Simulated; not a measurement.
# Zr3SiF2: what a guessed cell relaxes into, part 3 of 4

The task: take a trial cell of Zr3SiF2 to zero force and stress.

DFT PBE, scalar-relativistic, plane waves, PAW. Earlier steps stand in the parts before.

### 5 Full relaxation

The end of the coarse run is made exact in the group found at a tolerance of 0.06 Å and reduced to its primitive cell.

The input, input.yaml:

```yaml
crystal:
  lattice:
    - [4.4757611325, 0.0, 0.0]
    - [0.0, 4.4757611325, 0.0]
    - [0.0, 0.0, 8.3286492932]
  atoms:
    - { symbol: Zr, position: [0.0, 0.0, 0.6431651933] }
    - { symbol: Zr, position: [0.0, 0.0, 0.3568348067] }
    - { symbol: Zr, position: [0.0, 0.0, 0.0], spin: 0.45 }
    - { symbol: Si, position: [0.5, 0.5, 0.0] }
    - { symbol: F, position: [0.5, 0.0, 0.0] }
    - { symbol: F, position: [0.0, 0.5, 0.0] }
basis:
  ecutwfc: 420
kpoints:
  mp_grid: { grid: [8, 8, 6] }
hamiltonian:
  xc: pbe
scf:
  occupations: { method: gaussian, width: 0.1 }
output:
  forces: true
  stress: true
  eigenvalues: true
  populations: true
  write_density: true
  write_potential: true
  elf: true
  volumetric_format: npy
magnetization:
  spin_polarized: true
relax:
  adjacent_minimum: "off"
  f_tol: 0.01
  max_steps: 80
  cell: { stress_tol: 0.05 }
```

Launch:

```
> dft run input.yaml --threads 1 --pin off --max-ram 2560MiB --backend cpu --events-out ev --progress --plain --runs-dir out
```

The log of the run:

```text
Warning: RAYON_NUM_THREADS=1 ignored (pool sized by the plan → 1); use --threads N
Engine: dft, x86_64-unknown-linux-gnu
Pseudopotentials: kind: paw
Pseudopotential: Zr, paw, valence charge 12, recommended cutoff 420 eV (normal), Zr.paw
Pseudopotential: Si, paw, valence charge 4, recommended cutoff 420 eV (normal), Si.paw
Pseudopotential: F, paw, valence charge 7, recommended cutoff 420 eV (normal), F.paw
Functional definition: PBE
  parameter kappa = 0.804
  parameter beta = 0.06672455060314922
  exchange = pbe_x(kappa = kappa, mu = beta*pi^2/3)
  correlation = pbe_c(beta = beta)
Crystal: 6 atoms, lattice volume = 166.843 Å³
Basis set: ecut = 420 eV, 3307 PW (Γ), exchange–correlation on 60×60×120 points (8 copies of the dense FFT grid, shifted against one another)
Bands: 34, of which v1, the nominal top of the filled ones, is band 27 counted from 1 (26 counted from 0)
Symmetry: 16 space group operations
Space group: P4/mmm (ITA 123), of the structure as read, at distance tolerance 5.5e-5 Å
Magnetic group: BNS 123.339 (UNI 999), of the structure as read, at distance tolerance 5.5e-5 Å
k-points: 60 of 384
Non-local potential: Zr, projectors of the file, l = 0: 3, l = 1: 2, l = 2: 2, l = 3: 2
Non-local potential: Si, projectors of the file, l = 0: 2, l = 1: 2, l = 2: 2
Non-local potential: F, projectors of the file, l = 0: 2, l = 1: 2, l = 2: 1
PAW form: soft (Blöchl's): semilocal exchange-correlation on the pseudo side does not see the compensation charge
PAW one-centre angular grid: Zr, 590 points (default); XC on 64 Gauss nodes
PAW one-centre angular grid: Si, 110 points (default); XC on 64 Gauss nodes
PAW one-centre angular grid: F, 110 points (default); XC on 64 Gauss nodes
Initial density: superposition of atomic densities (chi_scale 0.1, normalization cell, long waves of neutral atoms (reshape's long-wave potential 2.34 eV rms, cloud 2.32 Å wide))
Starting moments: Σ|m| = 0.45 μB on 1 of 6 sites
Initial wavefunctions: pseudopotential atomic-orbital guess
Functional: x = pbe(κ = 0.804, μ = 0.2195149727645171), c = pbe(β = 0.06672455060314922)
SCF iter   1: F=—  HF=-14849.628624 eV  |F-HF|=—  |Δ(HF+E_count)|=         —  Δρ=2.22e-1 (↑2.22e-1 ↓2.22e-1)  dr2=8.37e2  dr2_m=1.14e-2  M=0.268 μB ∫|m|=0.285 μB  β_m=0.30  ethr=3.10e-3  ⟨swp⟩=6.0  Hψ=16730  notcnv=0
Mixer restart at iter 1: flushing history
preconditioner: auto → Kerker (q_TF=auto, 2.261 Å⁻¹)  [metal: Δε(μ)=0.001 eV  Ē_g=3.146 eV  σ=0.100 eV  W_gap=0.00  n_scr=36 (ndim 8)  ℏωp=14.7 eV  f_vac=0.000  D(μ)=9.73/eV (n_scr^D=108)]
spin=Collinear: Kerker preconditioning applied to the charge; magnetization (m = ρ↑ − ρ↓) channel mixes plain (no charge-response kernel on spin).
SCF iter   2: F=—  HF=-14802.249984 eV  |F-HF|=—  |Δ(HF+E_count)|=    4.74e1  Δρ=6.11e-2 (↑6.11e-2 ↓6.06e-2)  dr2=3.04e1  dr2_m=4.52e-3  M=0.397 μB ∫|m|=0.421 μB  β_m=0.29  ethr=3.10e-3  ⟨swp⟩=5.5  Hψ=16882  notcnv=0  defer=134
SCF iter   3: F=—  HF=-14798.593483 eV  |F-HF|=—  |Δ(HF+E_count)|=    3.66e0  Δρ=3.06e-2 (↑3.06e-2 ↓3.04e-2)  dr2=1.45e1  dr2_m=1.63e-3  M=0.394 μB ∫|m|=0.426 μB  β_m=0.45  ethr=3.10e-3  ⟨swp⟩=3.7  Hψ=8772  notcnv=0  defer=103
SCF iter   4: F=—  HF=-14796.599573 eV  |F-HF|=—  |Δ(HF+E_count)|=    1.99e0  Δρ=1.42e-2 (↑1.36e-2 ↓1.42e-2)  dr2=2.01e0  dr2_m=1.21e-3  M=0.361 μB ∫|m|=0.443 μB  β_m=0.64  ethr=3.10e-3  ⟨swp⟩=4.5  Hψ=10435  notcnv=0  defer=110
SCF iter   5: F=—  HF=-14796.292008 eV  |F-HF|=—  |Δ(HF+E_count)|=   3.08e-1  Δρ=5.99e-3 (↑5.99e-3 ↓4.69e-3)  dr2=2.22e-1  dr2_m=3.62e-3  M=0.480 μB ∫|m|=0.564 μB  β_m=0.75  ethr=3.10e-3  ⟨swp⟩=3.5  Hψ=8035  notcnv=0  defer=87
SCF iter   6: F=—  HF=-14796.309787 eV  |F-HF|=—  |Δ(HF+E_count)|=         —  Δρ=4.76e-3 (↑4.76e-3 ↓3.69e-3)  dr2=4.91e-2  dr2_m=2.09e-2  M=0.890 μB ∫|m|=1.002 μB  β_m=0.75  ethr=4.11e-4  ⟨swp⟩=3.0  Hψ=7856  notcnv=0  defer=87
Mixer restart at iter 6: flushing history
SCF iter   7: F=—  HF=-14796.328986 eV  |F-HF|=—  |Δ(HF+E_count)|=   1.92e-2  Δρ=4.10e-3 (↑4.10e-3 ↓2.46e-3)  dr2=1.33e-2  dr2_m=1.33e-2  M=1.125 μB ∫|m|=1.262 μB  β_m=0.87  ethr=9.10e-5  ⟨swp⟩=2.2  Hψ=6635  notcnv=0  defer=88
SCF iter   8: F=—  HF=-14796.339478 eV  |F-HF|=—  |Δ(HF+E_count)|=         —  Δρ=1.90e-3 (↑1.90e-3 ↓1.67e-3)  dr2=7.66e-3  dr2_m=2.84e-3  M=1.243 μB ∫|m|=1.406 μB  β_m=0.87  ethr=2.46e-5  ⟨swp⟩=2.7  Hψ=7682  notcnv=0  defer=89
Mixer restart at iter 8: flushing history
SCF iter   9: F=—  HF=-14796.343142 eV  |F-HF|=—  |Δ(HF+E_count)|=   3.66e-3  Δρ=1.74e-3 (↑1.74e-3 ↓1.05e-3)  dr2=1.09e-2  dr2_m=9.16e-4  M=1.326 μB ∫|m|=1.508 μB  β_m=0.89  ethr=1.42e-5  ⟨swp⟩=2.2  Hψ=7954  notcnv=0  defer=87
SCF iter  10: F=—  HF=-14796.342570 eV  |F-HF|=—  |Δ(HF+E_count)|=   5.72e-4  Δρ=8.14e-4 (↑6.99e-4 ↓8.14e-4)  dr2=2.80e-3  dr2_m=8.83e-5  M=1.325 μB ∫|m|=1.516 μB  β_m=0.83  ethr=1.42e-5  ⟨swp⟩=2.0  Hψ=5975  notcnv=0  defer=88
SCF iter  11: F=—  HF=-14796.342658 eV  |F-HF|=—  |Δ(HF+E_count)|=   8.84e-5  Δρ=3.35e-4 (↑3.28e-4 ↓3.35e-4)  dr2=5.32e-4  dr2_m=1.82e-5  M=1.348 μB ∫|m|=1.548 μB  β_m=0.92  ethr=5.18e-6  ⟨swp⟩=2.1  Hψ=5282  notcnv=0  defer=89
SCF iter  12: F=—  HF=-14796.342690 eV  |F-HF|=—  |Δ(HF+E_count)|=   3.13e-5  Δρ=9.90e-5 (↑9.90e-5 ↓8.91e-5)  dr2=6.46e-5  dr2_m=4.22e-6  M=1.363 μB ∫|m|=1.568 μB  β_m=0.96  ethr=9.85e-7  ⟨swp⟩=2.0  Hψ=5630  notcnv=0  defer=90
SCF iter  13: F=—  HF=-14796.342847 eV  |F-HF|=—  |Δ(HF+E_count)|=   1.57e-4  Δρ=3.56e-5 (↑3.26e-5 ↓3.56e-5)  dr2=7.52e-6  dr2_m=8.63e-7  M=1.372 μB ∫|m|=1.578 μB  β_m=0.98  ethr=1.20e-7  ⟨swp⟩=2.1  Hψ=7153  notcnv=0  defer=90
SCF iter  14: F=—  HF=-14796.342851 eV  |F-HF|=—  |Δ(HF+E_count)|=   4.15e-6  Δρ=2.34e-5 (↑2.34e-5 ↓9.94e-6)  dr2=4.97e-6  dr2_m=2.51e-7  M=1.376 μB ∫|m|=1.583 μB  β_m=0.99  ethr=1.39e-8  ⟨swp⟩=2.8  Hψ=7364  notcnv=0  defer=91
SCF iter  15: F=—  HF=-14796.342852 eV  |F-HF|=—  |Δ(HF+E_count)|=   7.74e-7  Δρ=1.10e-5 (↑1.10e-5 ↓4.62e-6)  dr2=1.29e-6  dr2_m=6.34e-8  M=1.377 μB ∫|m|=1.583 μB  β_m=0.99  ethr=9.20e-9  ⟨swp⟩=1.9  Hψ=4695  notcnv=0  defer=90
SCF iter  16: F=—  HF=-14796.342852 eV  |F-HF|=—  |Δ(HF+E_count)|=   2.31e-7  Δρ=3.20e-6 (↑2.29e-6 ↓3.20e-6)  dr2=2.93e-8  dr2_m=8.71e-9  M=1.378 μB ∫|m|=1.584 μB  β_m=1.00  ethr=2.40e-9  ⟨swp⟩=2.0  Hψ=4654  notcnv=0  defer=90
SCF iter  17: F=—  HF=-14796.342852 eV  |F-HF|=—  |Δ(HF+E_count)|=   4.70e-8  Δρ=1.43e-6 (↑1.43e-6 ↓1.09e-6)  dr2=4.94e-9  dr2_m=1.96e-9  M=1.379 μB ∫|m|=1.584 μB  β_m=1.00  ethr=5.43e-11  ⟨swp⟩=2.7  Hψ=6845  notcnv=0  defer=90
iter 18 did not close the SCF: its close was put off until two iterations running show no level that it waits for move by more than its bar (scf_convergence_deferred on its scf_iter line)
SCF iter  18: F=-14796.342852 eV  HF=-14796.342852 eV  |F-HF|=6.49e-10  |Δ(HF+E_count)|=   1.03e-8  Δρ=5.41e-7 (↑5.41e-7 ↓5.22e-7)  dr2=1.50e-9  dr2_m=1.28e-10  M=1.379 μB ∫|m|=1.584 μB  β_m=1.00  ethr=9.16e-12  ⟨swp⟩=13.4  Hψ=31338  notcnv=0
iter 19 did not close the SCF: its close was put off until two iterations running show no level that it waits for move by more than its bar (scf_convergence_deferred on its scf_iter line)
SCF iter  19: F=-14796.342852 eV  HF=-14796.342852 eV  |F-HF|=1.59e-9  |Δ(HF+E_count)|=  5.38e-10  Δρ=4.55e-7 (↑4.55e-7 ↓3.14e-7)  dr2=1.94e-9  dr2_m=5.64e-11  M=1.379 μB ∫|m|=1.584 μB  β_m=0.98  ethr=2.78e-12  ⟨swp⟩=5.0  Hψ=21032  notcnv=0
SCF iter  20: F=-14796.342852 eV  HF=-14796.342852 eV  |F-HF|=5.28e-11  |Δ(HF+E_count)|=  8.55e-11  Δρ=1.12e-7 (↑1.12e-7 ↓8.59e-8)  dr2=9.63e-11  dr2_m=4.63e-12  M=1.379 μB ∫|m|=1.584 μB  ethr=2.78e-12  ⟨swp⟩=4.9  Hψ=20132  notcnv=0
the search or the solves at the SCF's close seem to have found levels that the self-consistency loop had missed (the run counts 1). By its estimate they hold under 1e-12 electrons; where the run keeps them, the occupations were computed again with them
SCF 1 converged in 20 iterations: F = -14796.342852 eV  dr2 = 9.63e-11
relax step   1: F+E_penalty+E_count = -14796.34285185 eV  Δ(F+E_penalty+E_count) = +0.000e0 eV  max|allowed force component| = 2.542e-2 eV/Å  Δτ_max = 0.0000 Å  P = -0.346 GPa  Ω = 166.843 Å³  (20 SCF iters, dr2 threshold 1.00e-7 eV, accepted)
[... 23 lines left out ...]
relax step   2: F+E_penalty+E_count = -14796.34832843 eV  Δ(F+E_penalty+E_count) = -5.477e-3 eV  max|allowed force component| = 3.627e-2 eV/Å  Δτ_max = 0.0428 Å  P = +0.973 GPa  Ω = 160.835 Å³  energy of the carried Pulay correction = +5.551e-3 eV  (11 SCF iters, dr2 threshold 6.00e-7 eV, rejected (line search))
[... 22 lines left out ...]
relax step   3: F+E_penalty+E_count = -14796.36626933 eV  Δ(F+E_penalty+E_count) = -2.342e-2 eV  max|allowed force component| = 3.215e-2 eV/Å  Δτ_max = 0.0200 Å  P = -0.008 GPa  Ω = 164.776 Å³  energy of the carried Pulay correction = +1.887e-3 eV  (15 SCF iters, accepted)
[... 14 lines left out ...]
relax step   4: F+E_penalty+E_count = -14796.36651279 eV  Δ(F+E_penalty+E_count) = -2.435e-4 eV  max|allowed force component| = 1.255e-2 eV/Å  Δτ_max = 0.0015 Å  P = +0.019 GPa  Ω = 164.736 Å³  energy of the carried Pulay correction = +1.924e-3 eV  (9 SCF iters, dr2 threshold 1.03e-7 eV, accepted)
[... 14 lines left out ...]
relax step   5: F+E_penalty+E_count = -14796.36654076 eV  Δ(F+E_penalty+E_count) = -2.797e-5 eV  max|allowed force component| = 5.043e-4 eV/Å  Δτ_max = 0.0014 Å  P = +0.002 GPa  Ω = 164.749 Å³  energy of the carried Pulay correction = +1.912e-3 eV  (9 SCF iters, dr2 threshold 9.85e-9 eV, accepted)
[... 15 lines left out ...]
relax step   6: F+E_penalty+E_count = -14796.36467123 eV  Δ(F+E_penalty+E_count) = +1.870e-3 eV  max|allowed force component| = 2.347e-4 eV/Å  Δτ_max = 0.0000 Å  P = -0.021 GPa  Ω = 164.749 Å³  stress off target by 3.42e-2 GPa  SCF on the basis re-selected at this cell (its energy is not comparable with the rows above)  (9 SCF iters)
basis re-selected at this cell: Δ(F+E_penalty+E_count) = +1.870e-3 eV, ΔP = -0.023 GPa vs the last step (what re-selecting the basis moved, of the pressure what is left beyond the Pulay correction that the steps carried, after the strain that the cell walked since its last selection, with what the two solves' SCF thresholds leave and, on support functions, any second-order correction that the steps lacked; it is no measure of the basis error at this ecutwfc). The dense FFT grid was sized anew with the basis: this SCF ran on 32×32×60 points, the steps before it on 30×30×60, so part of this shift can come from that change (see relax.cell in the input reference). This SCF's stress stands 3.42e-2 GPa from its target on what of the cell is left free (relax.cell.stress_tol is 5.00e-2 GPa) and its largest allowed force component is 2.35e-4 eV/Å (relax.f_tol is 1.00e-2 eV/Å): within both
SCF converged after 9 iterations
Magnetization: 1.4559 μB (27.7280 up, 26.2720 down)
Absolute magnetization: 1.6113 μB (∫|ρ↑−ρ↓|, with the PAW one-centre terms)
Spin contamination: 0.0573 ħ² per cell (⟨S²⟩ above its minimum at these occupations)
Per-site moments (μB) at R_I (Å): [(0.007148436858088123, 0.9792399728296499), (0.007148436858088143, 0.9792399728296499), (0.39079471978334335, 0.9270265941537298), (0.06508334167757764, 0.9270265941537298), (0.06389152862928589, 0.9270265941537298), (0.06389152862928602, 0.9270265941537298)]
Free energy (F): -14796.364671 eV
Harris-Foulkes:  -14796.364671 eV  (|F-HF|=2.91e-11)
Internal energy: -14796.329822 eV  (E = F + TS)
E sigma→0 (E₀):  -14796.347247 eV
Entropy (-TS):   -0.034849 eV (-5.808 meV/atom)
Fermi energy:    6.559479 eV
--- Per-component energies (eV) ---
  E_band       = -658.623189
  E_kinetic    = 1447.330551
  E_local      = -5394.600308  (includes V_loc(G=0)·N_el)
  E_nonlocal   = 421.412761
  E_hartree    = 2028.963984
  E_xc         = -692.152490
  E_vxc        = -813.905031  (∫ρ·V_xc dr)
  E_paw        = -9776.649793  (= ΣΔE_a)
  E_vpaw       = -376.793494  (= ΣTr[D̂ρ^β])
  E_aug_tail   = 0.004179  (compensation charges beyond the density's cutoff)
  E_ewald      = -2830.638707
  E_smearing   = -0.034849  (= −TS)
  E_closure    = 0.000000  (closes the sum)
  Σ components = -14796.364671   (vs F -14796.364671, Δ=0.00e0)
--- Forces (eV/Å), atoms counted from 1 ---
  atom   1  Zr     0.00000000    -0.00000000    -0.00023474
  atom   2  Zr    -0.00000000     0.00000000     0.00023474
  atom   3  Zr     0.00000000    -0.00000000     0.00000000
  atom   4  Si     0.00000000    -0.00000000     0.00000000
  atom   5  F      0.00000000     0.00000000     0.00000000
  atom   6  F      0.00000000     0.00000000     0.00000000
  max |Σ_I F_I| component: 5.42e-20 eV/Å
--- Stress (GPa, compression-positive) ---
       -0.014537      -0.000000      -0.000000
       -0.000000      -0.014537       0.000000
       -0.000000       0.000000      -0.034226
  P = ⅓ Tr σ = -0.0211 GPa (-0.211 kbar)
--- Band table (eV; the first three rows and the last of 120) ---
  k-point 0 ↑: bands = ["-43.3755", "-42.7111", "-42.2273", "-21.6545", "-21.6545", "-21.5819", "-21.3752", "-20.8191", "-20.8191", "-20.4583", "-20.4583", "-19.7965", "-19.6523", "-19.0608", "-2.3823", "-2.3823", "-1.0298", "-1.0298", "-1.0103", "-0.4630", "-0.2941", "3.8498", "4.8626", "5.4449", "5.8701", "6.0591", "6.0591", "6.0896", "6.0896", "6.2236", "7.7722", "7.8313", "8.5193", "8.8525"]
[... 3 lines left out ...]
--- Relaxed structure (5 steps of the walk, 4 accepted, 1 SCFs on fresh bases) ---
  F+E_penalty+E_count = -14796.36467123 eV   max|allowed force component| = 2.347e-4 eV/Å   (the final SCF, on the basis selected at the relaxed cell)
  cell:  # Å, volume = 164.7485 Å³
    - [4.494674395896872, 7.829029541898877e-35, 2.34865976128332e-34]
    - [7.829029541898877e-35, 4.494674395896872, -9.786286927373596e-36]
    - [-1.456764420944108e-34, -1.8210657201716183e-35, 8.155020615403325]
  atoms:
    - { symbol: Zr, position: [-3.1488300230925484e-34, -5.78218605988207e-35, 0.645549300093966] }
    - { symbol: Zr, position: [-3.2429529116904612e-34, -4.437491627351355e-35, 0.354450699906034] }
    - { symbol: Zr, position: [8.449168514785527e-35, -7.664758265425069e-35, -1.34890916242943e-35] }
    - { symbol: Si, position: [0.5, 0.5, 1.5416104713479202e-35] }
    - { symbol: F, position: [0.5, 1.6001863747115497e-34, 1.5416104713479202e-35] }
    - { symbol: F, position: [1.2752190698883812e-34, 0.5, -1.34890916242943e-35] }
--- Löwdin populations: 6 sites ---
  site symbol       q [e]    m [muB]
     0     Zr     11.8006     0.0676
     1     Zr     11.8006     0.0676
     2     Zr     11.4109     0.9722
     3     Si      3.9246     0.2043
     4      F      7.4003     0.0523
     5      F      7.4003     0.0523
  spilling = 0.004865 (of n_electrons = 54.000000)
```

Wall time 14 min (1 thread of AMD EPYC 7R43 (Zen 3), shared host); peak memory 0.82 GiB.

Step by step:

| step | energy from step 1 (eV/cell) | largest force component (eV/Å) | pressure (GPa) | volume (Å³) |
| --- | --- | --- | --- | --- |
| 1 | 0.0000 | 0.0254 | -0.35 | 166.84 |
| 2 | -0.0055 | 0.0363 | 0.97 | 160.83 |
| 3 | -0.0234 | 0.0322 | -0.01 | 164.78 |
| 4 | -0.0237 | 0.0126 | 0.02 | 164.74 |
| 5 | -0.0237 | 0.0005 | 0.00 | 164.75 |
| 6 | -0.0218 | 0.0002 | -0.02 | 164.75 |

Step 1 is the start. Step 6 repeats the geometry before it on a plane-wave basis chosen anew for that cell, so its energy need not be comparable with the rows above. Step 2 was tried and not accepted. The walk judges its steps with a correction for the finite basis (Pulay term) that this column leaves out, so accepted steps can climb here and lower ones be refused.

|  | before | after | change |
| --- | --- | --- | --- |
| a (Å) | 4.476 | 4.495 | +0.4 % |
| b (Å) | 4.476 | 4.495 | +0.4 % |
| c (Å) | 8.329 | 8.155 | -2.1 % |
| volume (Å³/atom) | 27.81 | 27.46 | -1.3 % |
| shortest distance (Å) | 2.238 | 2.247 | +0.4 % |
| space group (0.01 Å) | P4/mmm | P4/mmm | same |

Forces and stress were held to the start's 16 operations: a distortion of lower symmetry was not tested.

Per atom:

| atom | moment in the atom's sphere (μB) | Löwdin electrons |
| --- | --- | --- |
| Zr1 | 0.01 | 11.80 |
| Zr2 | 0.01 | 11.80 |
| Zr3 | 0.39 | 11.41 |
| Si4 | 0.07 | 3.92 |
| F5 | 0.06 | 7.40 |
| F6 | 0.06 | 7.40 |

The Löwdin counts miss 0.26 of the 54 electrons, which the atomic orbitals do not span, so they are no charges.

Density in a lattice plane of the grid's cell (edges 4.49 and 4.49 Å, at 0.000 of the third edge), which holds Zr and Si and F.

Values in e/Å³, 12 rows by 12 columns:
```
 4.08  3.66  1.32  0.32  0.66  3.16  6.23  3.16  0.66  0.32  1.32  3.66
 1.83  1.32  0.47  0.18  0.26  0.64  0.98  0.64  0.26  0.18  0.47  1.32
 0.42  0.32  0.18  0.14  0.18  0.27  0.32  0.27  0.18  0.14  0.18  0.32
 1.06  0.66  0.26  0.18  0.25  0.32  0.34  0.32  0.25  0.18  0.26  0.66
 6.75  3.16  0.64  0.27  0.32  0.28  0.19  0.28  0.32  0.27  0.64  3.16
13.37  6.23  0.98  0.32  0.34  0.19  0.05  0.19  0.34  0.32  0.98  6.23
 6.75  3.16  0.64  0.27  0.32  0.28  0.19  0.28  0.32  0.27  0.64  3.16
 1.06  0.66  0.26  0.18  0.25  0.32  0.34  0.32  0.25  0.18  0.26  0.66
 0.42  0.32  0.18  0.14  0.18  0.27  0.32  0.27  0.18  0.14  0.18  0.32
 1.83  1.32  0.47  0.18  0.26  0.64  0.98  0.64  0.26  0.18  0.47  1.32
 4.08  3.66  1.32  0.32  0.66  3.16  6.23  3.16  0.66  0.32  1.32  3.66
 2.69  4.08  1.83  0.42  1.06  6.75 13.37  6.75  1.06  0.42  1.83  4.08
```
Columns run along the first of these edges and rows up along the second, over one cell in 12 and 12 even steps from the bottom left corner. Atoms in the plane (fractional): Zr at (0.00, 1.00), Si at (0.50, 0.50), F at (0.50, 0.00), F at (0.00, 0.50).

ELF in the same plane.

Ten even steps from '0' (0.00) to '9' (0.82):
```
358984137998789973148985
899973125899999852137999
999852113578887531125899
554321112234443221112345
111111122233333222111111
443211234566666543211234
998532247787778774223589
999852357777777775325899
789963357778887775336998
578974357779997775347987
789963357778887775336998
999852357777777775325899
998532247787778774223589
443211234566666543211234
111111122233333222111111
554321112234443221112345
999852113578887531125899
899973125899999852137999
358984137998789973148985
027984137986568973148972
```
Columns run along the first of these edges and rows up along the second, over one cell in 24 and 20 even steps from the bottom left corner. Atoms in the plane (fractional): Zr at (0.00, 1.00), Si at (0.50, 0.50), F at (0.50, 0.00), F at (0.00, 0.50).

Both are smooth fields of the valence electrons: close to the nuclei they are not physical.

Spin density (up less down) in a lattice plane of the grid's cell (edges 4.49 and 4.49 Å, at 0.000 of the third edge), which holds Zr and Si and F.

Ten even steps from ' ' (-0.01 e/Å³) to '@' (0.21 e/Å³):
```
--++**++--..        ..**@@**..        ..--++**++
::++@@@@**--::..    ..==++==..    ..::--**@@@@++
..--##%%**==::....    ......    ....::==**%%##--
  ..==++==--::::....          ....::::--==++==..
    ..::::::::::......      ......::::::::::..  
      ......::::::..............::::::......    
        ........::::..........::::........      
    ..      ............  ............      ..  
::++==..      ........      ........      ..==++
**@@##::      ......          ......      ::##@@
::++==..      ........      ........      ..==++
    ..      ............  ............      ..  
        ........::::..........::::........      
      ......::::::..............::::::......    
    ..::::::::::......      ......::::::::::..  
  ..==++==--::::....          ....::::--==++==..
..--##%%**==::....    ......    ....::==**%%##--
::++@@@@**--::..    ..==++==..    ..::--**@@@@++
--++**++--..        ..**@@**..        ..--++**++
====::..              --**--              ..::==
```
Columns run along the first of these edges and rows up along the second, over one cell in 24 and 20 even steps from the bottom left corner. Atoms in the plane (fractional): Zr at (0.00, 1.00), Si at (0.50, 0.50), F at (0.50, 0.00), F at (0.00, 0.50).

Maxima of ELF outside the ion cores: 0.96 beside Si, off the lines to its neighbours, 1.0 Å from Si; 0.83 in the shell around F, 0.6 Å from F; 0.61 between the atoms, 2.1 Å from Zr.

(Continued in part 4 of 4.)
